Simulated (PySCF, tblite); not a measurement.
# C4H3BrS: changes of charge, electronic excitations, part 2 of 2

tblite 0.8.0 and PySCF 2.14.0. Atoms count from 0.

## (14) Single point (C₄H₃BrS): wB97X-D3(BJ)/ma-def2-TZVP in N,N-dimethylformamide

Geometry: PBE0-D3(BJ)/ma-def2-SVP.

What the job is given:

```
{"job": {"kind": "sp", "xc": "wB97X", "basis": "ma-def2-TZVP", "d3": "d3bj", "grid": 2, "solvent": "N,N-dimethylformamide"}, "charge": 0, "multiplicity": 1}
Br     2.395057    -1.324952    -0.389065
C      0.843460    -0.304172    -0.113791
C     -0.465337    -0.867641    -0.122173
C     -1.421972     0.084636     0.104637
S     -0.735783     1.644444     0.323399
C      0.860316     1.046099     0.115576
H     -0.673636    -1.924521    -0.288904
H     -2.501913    -0.051532     0.154204
H      1.722461     1.708427     0.170461
```

What it wrote:

```text
final grid: 85768 points
cycle   1  E = -3126.6361668975  dE = -4.451e-04  |g| = 1.191e-02  |ddm| = 3.292e-01
cycle   2  E = -3126.6362095525  dE = -4.265e-05  |g| = 9.129e-03  |ddm| = 8.912e-02
cycle   3  E = -3126.6362315419  dE = -2.199e-05  |g| = 2.391e-03  |ddm| = 1.451e-02
cycle   4  E = -3126.6362346080  dE = -3.066e-06  |g| = 9.976e-04  |ddm| = 1.594e-02
cycle   5  E = -3126.6362349223  dE = -3.143e-07  |g| = 1.840e-04  |ddm| = 3.142e-03
cycle   6  E = -3126.6362349454  dE = -2.317e-08  |g| = 7.653e-05  |ddm| = 1.074e-03
cycle   7  E = -3126.6362349502  dE = -4.725e-09  |g| = 3.943e-05  |ddm| = 5.014e-04
converged SCF energy = -3126.6362349502
```

Run time: 8.1 s. Hardware: 1 thread of AMD EPYC 9R45, shared host; peak memory 1.4 GiB.

## (15) Single point (C4H3BrS+ (doublet), Br[C]1C=C[S+]=C1): wB97X-D3(BJ)/ma-def2-TZVP in N,N-dimethylformamide

Geometry: PBE0-D3(BJ)/ma-def2-SVP.

What the job is given:

```
{"job": {"kind": "sp", "xc": "wB97X", "basis": "ma-def2-TZVP", "d3": "d3bj", "grid": 2, "solvent": "N,N-dimethylformamide"}, "charge": 1, "multiplicity": 2}
Br     2.296711    -1.050919    -1.031153
C      0.809310    -0.271597    -0.338078
C     -0.439181    -0.906912    -0.137672
C     -1.347508    -0.036021     0.397750
S     -0.687532     1.573844     0.663540
C      0.802985     1.104404     0.066957
H     -0.650157    -1.949769    -0.378246
H     -2.389349    -0.235108     0.661087
H      1.647906     1.795335     0.007213
```

What it wrote:

```text
final grid: 85768 points
cycle   1  E = -3126.3943158318  dE = -7.370e-04  |g| = 1.493e-02  |ddm| = 2.609e-01
cycle   2  E = -3126.3944394627  dE = -1.236e-04  |g| = 1.242e-02  |ddm| = 7.356e-02
cycle   3  E = -3126.3945372203  dE = -9.776e-05  |g| = 3.656e-03  |ddm| = 1.629e-02
cycle   4  E = -3126.3945825766  dE = -4.536e-05  |g| = 2.428e-03  |ddm| = 1.764e-02
cycle   5  E = -3126.3946095954  dE = -2.702e-05  |g| = 1.642e-03  |ddm| = 8.918e-03
cycle   6  E = -3126.3946342722  dE = -2.468e-05  |g| = 1.297e-03  |ddm| = 8.989e-03
cycle   7  E = -3126.3946521279  dE = -1.786e-05  |g| = 7.762e-04  |ddm| = 1.030e-02
cycle   8  E = -3126.3946597917  dE = -7.664e-06  |g| = 5.385e-04  |ddm| = 5.765e-03
cycle   9  E = -3126.3946641025  dE = -4.311e-06  |g| = 2.333e-04  |ddm| = 5.895e-03
cycle  10  E = -3126.3946647047  dE = -6.022e-07  |g| = 1.440e-04  |ddm| = 1.899e-03
cycle  11  E = -3126.3946648976  dE = -1.928e-07  |g| = 9.178e-05  |ddm| = 1.073e-03
cycle  12  E = -3126.3946649557  dE = -5.813e-08  |g| = 5.149e-05  |ddm| = 5.871e-04
cycle  13  E = -3126.3946649722  dE = -1.650e-08  |g| = 2.543e-05  |ddm| = 3.153e-04
cycle  14  E = -3126.3946649756  dE = -3.375e-09  |g| = 1.704e-05  |ddm| = 1.784e-04
converged SCF energy = -3126.3946649756
```

It took 22 s on 1 thread of AMD EPYC 9R45, shared host; peak memory 1.4 GiB.

## (16) Single point (C4H3BrS− (doublet)): wB97X-D3(BJ)/ma-def2-TZVP

Geometry: PBE0-D3(BJ)/ma-def2-SVP, that of another charge or spin state.

What the job is given:

```
{"job": {"kind": "sp", "xc": "wB97X", "basis": "ma-def2-TZVP", "d3": "d3bj", "grid": 2}, "charge": -1, "multiplicity": 2}
Br     2.395057    -1.324952    -0.389065
C      0.843460    -0.304172    -0.113791
C     -0.465337    -0.867641    -0.122173
C     -1.421972     0.084636     0.104637
S     -0.735783     1.644444     0.323399
C      0.860316     1.046099     0.115576
H     -0.673636    -1.924521    -0.288904
H     -2.501913    -0.051532     0.154204
H      1.722461     1.708427     0.170461
```

What it wrote, cut to the lines that bear on the results:

```text
final grid: 85768 points
cycle   1  E = -3126.5925073213  dE = -2.244e-03  |g| = 4.824e-02  |ddm| = 9.016e+00
cycle   2  E = -3126.5928293252  dE = -3.220e-04  |g| = 4.727e-02  |ddm| = 2.109e+01
cycle   3  E = -3126.5940271812  dE = -1.198e-03  |g| = 5.846e-03  |ddm| = 9.396e+00
cycle   4  E = -3126.5941419974  dE = -1.148e-04  |g| = 3.736e-03  |ddm| = 1.345e+01
cycle   5  E = -3126.5942952022  dE = -1.532e-04  |g| = 3.197e-03  |ddm| = 2.111e+01
cycle   6  E = -3126.5944709409  dE = -1.757e-04  |g| = 2.859e-03  |ddm| = 2.772e+01
cycle   7  E = -3126.5947203789  dE = -2.494e-04  |g| = 2.549e-03  |ddm| = 4.855e+01
cycle   8  E = -3126.5949905922  dE = -2.702e-04  |g| = 2.166e-03  |ddm| = 7.289e+01
cycle   9  E = -3126.5951722341  dE = -1.816e-04  |g| = 2.099e-03  |ddm| = 6.293e+01
cycle  10  E = -3126.5952776149  dE = -1.054e-04  |g| = 1.645e-03  |ddm| = 4.752e+01
[... 11 cycles left out ...]
cycle  22  E = -3126.5957983396  dE = -5.049e-06  |g| = 2.335e-04  |ddm| = 5.252e+00
cycle  23  E = -3126.5957996440  dE = -1.304e-06  |g| = 4.469e-04  |ddm| = 5.361e+00
cycle  24  E = -3126.5958000789  dE = -4.349e-07  |g| = 1.244e-04  |ddm| = 1.492e+00
cycle  25  E = -3126.5958004177  dE = -3.387e-07  |g| = 1.062e-04  |ddm| = 2.366e+00
cycle  26  E = -3126.5958008206  dE = -4.030e-07  |g| = 1.020e-04  |ddm| = 3.573e+00
cycle  27  E = -3126.5958009848  dE = -1.642e-07  |g| = 6.786e-05  |ddm| = 2.024e+00
cycle  28  E = -3126.5958010696  dE = -8.475e-08  |g| = 3.568e-05  |ddm| = 1.624e+00
cycle  29  E = -3126.5958010952  dE = -2.562e-08  |g| = 2.531e-05  |ddm| = 8.935e-01
cycle  30  E = -3126.5958011061  dE = -1.096e-08  |g| = 1.890e-05  |ddm| = 7.099e-01
cycle  31  E = -3126.5958011087  dE = -2.604e-09  |g| = 1.544e-05  |ddm| = 3.625e-01
converged SCF energy = -3126.5958011087
```

Run time: 42 s. Hardware: 1 thread of AMD EPYC 9R45, shared host; peak memory 1.4 GiB.

## (17) Single point (C4H3BrS− (doublet)): wB97X-D3(BJ)/ma-def2-TZVP in N,N-dimethylformamide

Geometry: PBE0-D3(BJ)/ma-def2-SVP, that of another charge or spin state.

Settings changed since step 16:

```diff
@@ -1,2 +1,2 @@
-{"job": {"kind": "sp", "xc": "wB97X", "basis": "ma-def2-TZVP", "d3": "d3bj", "grid": 2}, "charge": -1, "multiplicity": 2}
+{"job": {"kind": "sp", "xc": "wB97X", "basis": "ma-def2-TZVP", "d3": "d3bj", "grid": 2, "solvent": "N,N-dimethylformamide"}, "charge": -1, "multiplicity": 2}
 Br     2.395057    -1.324952    -0.389065
```

What it wrote:

```text
final grid: 85768 points
cycle   1  E = -3126.6470039887  dE = -4.498e-03  |g| = 2.502e-02  |ddm| = 3.370e+01
cycle   2  E = -3126.6502612448  dE = -3.257e-03  |g| = 2.962e-02  |ddm| = 2.172e+01
cycle   3  E = -3126.6518699583  dE = -1.609e-03  |g| = 1.957e-02  |ddm| = 5.695e+00
cycle   4  E = -3126.6532733944  dE = -1.403e-03  |g| = 2.043e-02  |ddm| = 5.322e+00
cycle   5  E = -3126.6511557884  dE =  2.118e-03  |g| = 1.908e-02  |ddm| = 5.954e+00
cycle   6  E = -3126.6451644068  dE =  5.991e-03  |g| = 2.670e-02  |ddm| = 9.047e+00
cycle   7  E = -3126.6445999413  dE =  5.645e-04  |g| = 2.714e-02  |ddm| = 3.898e+00
cycle   8  E = -3126.6445972943  dE =  2.647e-06  |g| = 2.757e-02  |ddm| = 6.319e-01
cycle   9  E = -3126.6457114292  dE = -1.114e-03  |g| = 1.561e-02  |ddm| = 2.566e+01
cycle  10  E = -3126.6472808787  dE = -1.569e-03  |g| = 7.823e-03  |ddm| = 2.118e+01
cycle  11  E = -3126.6480677555  dE = -7.869e-04  |g| = 8.262e-03  |ddm| = 1.034e+01
...
cycle  46  E = -3126.6518891267  dE =  1.104e-05  |g| = 4.729e-04  |ddm| = 7.373e-01
cycle  47  E = -3126.6518786449  dE =  1.048e-05  |g| = 4.337e-04  |ddm| = 6.487e-01
cycle  48  E = -3126.6518665116  dE =  1.213e-05  |g| = 3.393e-04  |ddm| = 9.309e-01
cycle  49  E = -3126.6518593562  dE =  7.155e-06  |g| = 2.828e-04  |ddm| = 5.882e-01
cycle  50  E = -3126.6518568527  dE =  2.504e-06  |g| = 2.460e-04  |ddm| = 1.837e-01
cycle  51  E = -3126.6518554976  dE =  1.355e-06  |g| = 1.948e-04  |ddm| = 1.619e-01
cycle  52  E = -3126.6518543185  dE =  1.179e-06  |g| = 1.729e-04  |ddm| = 4.341e-01
cycle  53  E = -3126.6518544383  dE = -1.198e-07  |g| = 1.640e-04  |ddm| = 1.019e-01
cycle  54  E = -3126.6518545109  dE = -7.259e-08  |g| = 1.052e-04  |ddm| = 1.076e-01
cycle  55  E = -3126.6518545044  dE =  6.533e-09  |g| = 5.188e-05  |ddm| = 1.738e-01
converged SCF energy = -3126.6518545044
```

It took 74 s on 1 thread of AMD EPYC 9R45, shared host; peak memory 1.4 GiB.

## (18) Changes of charge: wB97X-D3(BJ)/ma-def2-TZVP

This step combines the energies above: geometries from PBE0-D3(BJ)/ma-def2-SVP, zero-point and thermal terms from PBE0-D3(BJ)/ma-def2-SVP.

Settings changed since step 17:

```diff
@@ -1,2 +1,2 @@
-{"job": {"kind": "sp", "xc": "wB97X", "basis": "ma-def2-TZVP", "d3": "d3bj", "grid": 2, "solvent": "N,N-dimethylformamide"}, "charge": -1, "multiplicity": 2}
+{"job": {"kind": "rx", "dirs": [1, -1], "geom": {"xc": "PBE0", "basis": "ma-def2-SVP", "d3": "d3bj", "grid": 1}, "hess": 1, "level": {"xc": "wB97X", "basis": "ma-def2-TZVP", "d3": "d3bj", "solvents": ["N,N-dimethylformamide"]}}, "charge": 0, "multiplicity": 1}
 Br     2.395057    -1.324952    -0.389065
```

Output (the driver's rows laid out field by field):

```text
ionisation and electron attachment, wB97X-D3(BJ)/ma-def2-TZVP // PBE0-D3(BJ)/ma-def2-SVP

row 1
  change                  oxidation
  charge                  1
  multiplicity            2
  vertical_ev             8.9731
  vertical_s2             0.764
  formula                 C4H3BrS
  smiles                  Br[C]1C=C[S+]=C1
  kept                    yes
  pieces                  1
  point_group             Cs
  adiabatic_electronic_ev 8.7738
  adiabatic_ev            8.7522
  free_energy_ev          8.7314
  s2                      0.765
  bonds_moved             1 5 1.37 1.434; 0 1 1.878 1.817; 4 5 1.717 1.673; 3 4 1.718 1.76
  spin_on                 5 C 0.343; 3 C 0.275; 1 C 0.26; 0 Br 0.185
  charge_moved            0 Br 0.289; 4 S 0.19; 5 C 0.135; 3 C 0.133
  vertical_back_ev        8.5539
  relaxation_parent_ev    0.22
  relaxation_ion_ev       0.1993
  reorganisation_ev       0.4193
  solution                solvent N,N-dimethylformamide, absolute_potential_v 6.531, solvation_parent_kj -13.12, solvation_ion_kj -225.42

row 2
  change                  reduction
  charge                  -1
  multiplicity            2
  vertical_ev             -0.9643
  vertical_s2             0.75
  unbound                 yes
```

It took 12 min on 1 thread of AMD EPYC 9R45, shared host; peak memory 1.4 GiB.

Energy taken up on oxidation, or given off on reduction (eV; adiabatic with zero-point energy):

| change | product | vertical | adiabatic | free energy | reorganisation | ⟨S²⟩ |
| --- | --- | --- | --- | --- | --- | --- |
| oxidation (multiplicity 2) | Br[C]1C=C[S+]=C1 | 8.97 | 8.75 | 8.73 | 0.42 | 0.77 |
| reduction (multiplicity 2) | – | -0.96 | – | – | – | – |

On oxidation to multiplicity 2 charge changes most on Br0 (+0.29 e), S4 (+0.19 e), C5 (+0.14 e); the spin sits on C5 (0.34), C3 (0.28), C1 (0.26); the bond C1–C5 goes from 1.370 to 1.434 Å; the absolute potential is 6.53 V in N,N-dimethylformamide.

## (19) Electronic excitations: TDDFT B3LYP/def2-SVPD

What the job is given:

```
{"job": {"kind": "uv", "xc": "B3LYP", "basis": "def2-SVPD", "nstates": 6, "ntriplets": 0}, "charge": 0, "multiplicity": 1}
Br     2.395057    -1.324952    -0.389065
C      0.843460    -0.304172    -0.113791
C     -0.465337    -0.867641    -0.122173
C     -1.421972     0.084636     0.104637
S     -0.735783     1.644444     0.323399
C      0.860316     1.046099     0.115576
H     -0.673636    -1.924521    -0.288904
H     -2.501913    -0.051532     0.154204
H      1.722461     1.708427     0.170461
```

Level: TDDFT B3LYP/def2-SVPD, vertical, gas phase, core orbitals frozen in the response.

What it wrote:

```text
coarse grid: 41784 points
cycle   1  E = -3126.0461045119  dE = -1.009e-01  |g| = 3.039e-01  |ddm| = 5.802e+00
cycle   2  E = -3126.0316253930  dE =  1.448e-02  |g| = 3.710e-01  |ddm| = 1.214e+00
cycle   3  E = -3126.0663206091  dE = -3.470e-02  |g| = 7.819e-02  |ddm| = 7.907e-01
cycle   4  E = -3126.0677587912  dE = -1.438e-03  |g| = 3.793e-02  |ddm| = 2.112e-01
cycle   5  E = -3126.0681322095  dE = -3.734e-04  |g| = 8.768e-03  |ddm| = 8.050e-02
cycle   6  E = -3126.0681507895  dE = -1.858e-05  |g| = 2.013e-03  |ddm| = 2.126e-02
cycle   7  E = -3126.0681517185  dE = -9.290e-07  |g| = 6.525e-04  |ddm| = 4.190e-03
final grid: 85768 points
cycle   8  E = -3126.0681321886  dE =  2.755e-07  |g| = 1.234e-03  |ddm| = 8.683e-03
cycle   9  E = -3126.0681308732  dE =  1.315e-06  |g| = 2.499e-03  |ddm| = 5.289e-03
cycle  10  E = -3126.0681325953  dE = -1.722e-06  |g| = 1.858e-04  |ddm| = 3.724e-03
cycle  11  E = -3126.0681326047  dE = -9.434e-09  |g| = 1.290e-05  |ddm| = 3.617e-04
cycle  12  E = -3126.0681326048  dE = -2.183e-11  |g| = 4.206e-06  |ddm| = 2.772e-05
converged SCF energy = -3126.0681326048

Static polarisability (au): isotropic 85.659, principal 56.374 83.557 117.045

Singlet excitations
state   eV       nm        f      main configurations
  1   5.1516    240.7   0.00002   H->L+1 0.98
  2   5.2415    236.5   0.07157   H->L 0.88
  3   5.7500    215.6   0.00021   H-1->L+1 0.97
  4   5.7781    214.6   0.05958   H-1->L 0.81
  5   5.9317    209.0   0.00002   H->L+2 0.97
  6   6.1644    201.1   0.00127   H-2->L 0.99
```

It took 9.3 s on 1 thread of AMD EPYC 9R45, shared host; peak memory 0.94 GiB.

Frontier orbitals and where they lie:

| orbital | eV | atoms |
| --- | --- | --- |
| HOMO−3 | -8.92 | Br0 52 %, S4 17 %, C1 16 % |
| HOMO−2 | -8.13 | Br0 83 %, C1 9 % |
| HOMO−1 | -7.27 | C2 28 %, S4 24 %, C3 19 % |
| HOMO | -6.74 | Br0 28 %, C5 20 %, C1 19 % |
| LUMO | -1.04 | S4 23 %, C3 22 %, C5 21 % |
| LUMO+1 | -0.52 | Br0 49 %, S4 20 %, C1 18 % |
| LUMO+2 | 0.18 | S4 55 %, Br0 12 %, H8 7 % |

With each of the 6 states as a Gaussian band of 0.4 eV half-width at 1/e, the curve within the window shown has maxima at 231 nm (ε 3,500) L/(mol cm). Beyond the last state computed it falls off for lack of states. The curve at chosen wavelengths:

```json
{"nm": "192", "ε (L/mol/cm)": "157"}
{"nm": "195", "ε (L/mol/cm)": "323"}
{"nm": "198", "ε (L/mol/cm)": "591"}
{"nm": "202", "ε (L/mol/cm)": "1118"}
{"nm": "205", "ε (L/mol/cm)": "1599"}
{"nm": "208", "ε (L/mol/cm)": "2088"}
{"nm": "211", "ε (L/mol/cm)": "2519"}
{"nm": "214", "ε (L/mol/cm)": "2852"}
{"nm": "218", "ε (L/mol/cm)": "3139"}
{"nm": "221", "ε (L/mol/cm)": "3270"}
{"nm": "224", "ε (L/mol/cm)": "3365"}
{"nm": "227", "ε (L/mol/cm)": "3435"}
{"nm": "230", "ε (L/mol/cm)": "3471"}
{"nm": "234", "ε (L/mol/cm)": "3423"}
{"nm": "237", "ε (L/mol/cm)": "3284"}
{"nm": "240", "ε (L/mol/cm)": "3050"}
{"nm": "243", "ε (L/mol/cm)": "2731"}
{"nm": "246", "ε (L/mol/cm)": "2356"}
{"nm": "250", "ε (L/mol/cm)": "1826"}
{"nm": "253", "ε (L/mol/cm)": "1446"}
{"nm": "256", "ε (L/mol/cm)": "1107"}
{"nm": "259", "ε (L/mol/cm)": "820"}
{"nm": "262", "ε (L/mol/cm)": "590"}
{"nm": "266", "ε (L/mol/cm)": "363"}
{"nm": "269", "ε (L/mol/cm)": "245"}
{"nm": "272", "ε (L/mol/cm)": "162"}
```

Ground-state properties from the same run:

| property | computed |
| --- | --- |
| dipole moment (D) | 1.28 |
| polarisability (Å³) | 12.69 |
| HOMO–LUMO gap (eV) | 5.70 |
| −ε(HOMO) (eV) | 6.74 |

## (20) Spectra of the species

Settings changed since step 19:

```diff
@@ -1,2 +1,2 @@
-{"job": {"kind": "uv", "xc": "B3LYP", "basis": "def2-SVPD", "nstates": 6, "ntriplets": 0}, "charge": 0, "multiplicity": 1}
+{"job": {"kind": "rx", "dirs": [1, -1], "geom": {"xc": "PBE0", "basis": "ma-def2-SVP", "d3": "d3bj", "grid": 1}, "hess": 1, "level": {"xc": "wB97X", "basis": "ma-def2-TZVP", "d3": "d3bj", "solvents": ["N,N-dimethylformamide"]}, "spectra": true}, "charge": 0, "multiplicity": 1}
 Br     2.395057    -1.324952    -0.389065
```

What it wrote:

```text
uv Brc1ccsc1 +0: TDDFT B3LYP/def2-SVPD, vertical, gas phase, core orbitals frozen in the response
```

It took 9.4 s on 1 thread of AMD EPYC 9R45, shared host; peak memory 0.94 GiB.

This step only lists the spectra that were run on the species above.

## (21) Outcome

The summary covers parts 1 to 2.

| quantity | value |
| --- | --- |
| strongest single infrared mode (GFN2-xTB) | 1528 cm⁻¹, 24 km/mol |
| zero-point energy (GFN2-xTB) | 34.6 kcal/mol |
| point group | Cs |
| rotational constants (main isotopes) | 7.09, 0.93, 0.82 GHz |
| ionisation energy (wB97X-D3(BJ)/ma-def2-TZVP) | vertical 8.97 eV, adiabatic 8.75 eV |
| electron affinity (wB97X-D3(BJ)/ma-def2-TZVP) | vertical -0.96 eV (unbound: the value hangs on the basis) |
| lowest singlet (B3LYP/def2-SVPD) | 5.15 eV (241 nm), f = 0.000 |
| brightest single state of those computed | state 2, 5.24 eV, f = 0.072 |

No mode is imaginary among the 21: a minimum at this level. The strongest single mode, at 1528 cm⁻¹, is spread over several atoms, C2, C3, C1, C5 among them. GFN2-xTB is a fitted tight-binding method: band positions and strengths are rough. Its intensities can rank the bands wrongly. The optimisation took 2 steps and gained 0.031 eV; among the close pairs (by a distance rule), C3–H7 changed most, from 1.072 to 1.090 Å (PBE0/ma-def2-SVP). Steps that list no spin-orbit terms leave them out, which matters at and beside the heavy atoms. At wB97X-D3(BJ)/ma-def2-TZVP, relaxation with the zero-point term after oxidation moves the energy taken up from 8.97 eV (vertical) to 8.75 eV (adiabatic, with zero-point energy). The lowest singlet, at 5.15 eV, is HOMO→LUMO+1 0.98 and is dark; of the 6 states computed, the strongest absorption comes from state 2 at 5.24 eV.
